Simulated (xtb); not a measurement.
**CH7B2OP (SMILES COBBP) at GFN1-xTB**

What is the vertical singlet–triplet gap of CH7B2OP at GFN1-xTB? 

The calculation is run with xtb 6.7.1.

17 further runs of the same task are left out: 17 set aside as unsound or not needed.

### 1 The molecule

CH7B2OP has 12 atoms, charge 0, and is taken as a singlet. As SMILES, `COBBP`. The coordinates come from a GFN2-xTB relaxation. This is one conformer, not always the lowest.

Bond lengths: C1–O2 1.404 Å, O2–B3 1.334 Å, B3–B4 1.661 Å, B4–P5 1.866 Å, C1–H6 1.094 Å, C1–H7 1.093 Å, C1–H8 1.093 Å, B3–H9 1.199 Å, B4–H10 1.176 Å, P5–H11 1.384 Å, P5–H12 1.383 Å. Some angles: C1–O2–B3 125.0°, O2–B3–B4 122.7°, B3–B4–P5 123.1°, O2–C1–H6 111.8°, O2–C1–H7 108.8°, O2–C1–H8 108.8°, O2–B3–H9 118.4°, B4–B3–H9 118.9°, B3–B4–H10 123.0°, P5–B4–H10 113.9°.

### 2 Energy and forces at GFN1-xTB

Input file coord:

```
$coord angs
    -1.1236300    -0.2600300     2.1098200  C
    -0.9315300    -0.2089000     0.7195200  O
     0.2145200    -0.4834400     0.0948900  B
     0.3851300    -0.3764000    -1.5534800  B
     0.5635800     1.2476200    -2.4557000  P
    -0.2208100    -0.5896500     2.6333700  H
    -1.4035200     0.7352900     2.4634300  H
    -1.9406800    -0.9525500     2.3264400  H
     1.1642200    -0.7952300     0.7572000  H
     0.3773200    -1.3162900    -2.2597900  H
     1.2757100     2.0188100    -1.5532400  H
     1.6396800     0.9807500    -3.2824500  H
$end
```

Launch:

```sh
$ xtb coord --gfn1 --grad > coord.out 2> xtb.err
```

Log (excerpt; [...] marks lines left out):

```text
* xtb version 6.7.1
[...]
[WARNING] Please study the warnings concerning your input carefully
-1- prog_main_parseArguments: The use of '--gfn1' is discouraged, please use '--gfn 1' next time
########################################################################
[...]
          :  # basis functions                  40          :
[...]
          :  # electrons                        28          :
[...]
          :  Hamiltonian                  GFN1-xTB          :
[...]
          :  net charge                          0          :
          :  unpaired electrons                  0          :
[...]
   *** convergence criteria satisfied after 11 iterations ***
[...]
         ::                     SUMMARY                     ::
         :::::::::::::::::::::::::::::::::::::::::::::::::::::
         :: total energy             -16.023680719334 Eh    ::
         :: gradient norm              0.037466086799 Eh/a0 ::
         :: HOMO-LUMO gap              3.155104078082 eV    ::
         ::.................................................::
         :: SCC energy               -16.174706575593 Eh    ::
         :: -> electrostatic           0.033305084231 Eh    ::
         :: repulsion energy           0.154626286190 Eh    ::
         :: dispersion energy         -0.003600429930 Eh    ::
         :: halogen bond corr.         0.000000000000 Eh    ::
         :: add. restraining           0.000000000000 Eh    ::
         :: total charge               0.000000000000 e     ::
         :::::::::::::::::::::::::::::::::::::::::::::::::::::
[...]
        14        2.0000           -0.3906420             -10.6299 (HOMO)
        15                         -0.2746941              -7.4748 (LUMO)
[...]
     #   Z sym  total        # sym  WBO       # sym  WBO       # sym  WBO
 ---------------------------------------------------------------------------
     1   6 C    3.914 --     8 H    0.982     7 H    0.981     6 H    0.979
                             2 O    0.936
     2   8 O    2.242 --     3 B    1.226     1 C    0.936
     3   5 B    3.261 --     2 O    1.226     4 B    1.010     9 H    0.908
     4   5 B    3.235 --     5 P    1.147     3 B    1.010    10 H    0.941
     5  15 P    3.134 --     4 B    1.147    11 H    0.956    12 H    0.949
     6   1 H    1.015 --     1 C    0.979
     7   1 H    1.015 --     1 C    0.981
     8   1 H    1.016 --     1 C    0.982
     9   1 H    0.985 --     3 B    0.908
    10   1 H    0.995 --     4 B    0.941
    11   1 H    1.005 --     5 P    0.956
    12   1 H    1.006 --     5 P    0.949
[...]
          | TOTAL ENERGY              -16.023680719334 Eh   |
          | GRADIENT NORM               0.037466086799 Eh/α |
          | HOMO-LUMO GAP               3.155104078082 eV   |
           -------------------------------------------------
[...]
```

Standard error:

```text
normal termination of xtb
```

It took 0.076 s on 1 thread of AMD EPYC 7R13 (Zen 3), shared host.

### 3 The triplet

Input file xtb.inp:

```
$chrg 0
$spin 2
$end
```

Input file coord:

```
$coord
     -2.123352965413     -0.491385484186      3.986981972258  c
     -1.760336576873     -0.394763787434      1.359695741191  o
      0.405384048255     -0.913569197689      0.179316111966  b
      0.727790222377     -0.711292913309     -2.935651740084  b
      1.065011849317      2.357660107606     -4.640600444244  p
     -0.417270425579     -1.114277009386      4.976348084806  h
     -2.652268410435      1.389496722176      4.655208027187  h
     -3.667353695539     -1.800058620012      4.396334445374  h
      2.200056948812     -1.502766906086      1.430900621567  h
      0.713031461344     -2.487427600584     -4.270384199168  h
      2.410742514446      3.814997997656     -2.935198205814  h
      3.098546132026      1.853348896727     -6.202931517778  h
$end
```

Launch:

```sh
$ xtb coord --json --input xtb.inp --grad --gfn 1 > run.log 2> xtb.err
```

Log (excerpt; [...] marks lines left out):

```text
* xtb version 6.7.1
[...]
          :  # basis functions                  40          :
[...]
          :  # electrons                        28          :
[...]
          :  Hamiltonian                  GFN1-xTB          :
[...]
          :  net charge                          0          :
          :  unpaired electrons                  2          :
[...]
   *** convergence criteria satisfied after 15 iterations ***
[...]
         ::                     SUMMARY                     ::
         :::::::::::::::::::::::::::::::::::::::::::::::::::::
         :: total energy             -15.899058302786 Eh    ::
         :: gradient norm              0.044373459429 Eh/a0 ::
         :: HOMO-LUMO gap              1.360736057941 eV    ::
         ::.................................................::
         :: SCC energy               -16.050084159042 Eh    ::
         :: -> electrostatic           0.035014787800 Eh    ::
         :: repulsion energy           0.154626286185 Eh    ::
         :: dispersion energy         -0.003600429930 Eh    ::
         :: halogen bond corr.         0.000000000000 Eh    ::
         :: add. restraining           0.000000000000 Eh    ::
         :: total charge              -0.000000000000 e     ::
         :::::::::::::::::::::::::::::::::::::::::::::::::::::
[...]
        15        1.0000           -0.2595143              -7.0617 (HOMO)
        16                         -0.2095081              -5.7010 (LUMO)
[...]
          | TOTAL ENERGY              -15.899058302786 Eh   |
          | GRADIENT NORM               0.044373459429 Eh/α |
          | HOMO-LUMO GAP               1.360736057941 eV   |
           -------------------------------------------------
[...]
```

Standard error:

```text
normal termination of xtb
```

It took 0.089 s on 1 thread of AMD EPYC 7R13 (Zen 3), shared host.

### 4 What came out

At GFN1-xTB:

| quantity | value |
| --- | --- |
| singlet: total energy | -16.02368 Eh |
| singlet: dipole moment | 2.08 D |
| singlet: HOMO energy | -10.63 eV |
| singlet: LUMO energy | -7.47 eV |
| singlet: HOMO–LUMO gap | 3.16 eV |
| singlet: dispersion energy | -9.45 kJ/mol |
| singlet: largest force on an atom | 1.165 eV/Å |
| triplet: total energy | -15.89906 Eh |
| triplet: dipole moment | 2.52 D |
| triplet: HOMO energy (partly filled) | -7.06 eV |
| triplet: LUMO energy | -5.70 eV |
| triplet: dispersion energy | -9.45 kJ/mol |
| triplet: largest force on an atom | 1.263 eV/Å |
| vertical energy of the triplet above the singlet | 3.391 eV |

In words: The method runs without spin polarisation, so open shells lack the exchange term that lowers high spin: such gaps come out too high and can have the wrong sign. The largest force (singlet) is 1.16 eV/Å: the shape isn't a stationary point for this species at this level. At this shape the triplet lies 3.39 eV (327 kJ/mol) above the singlet.
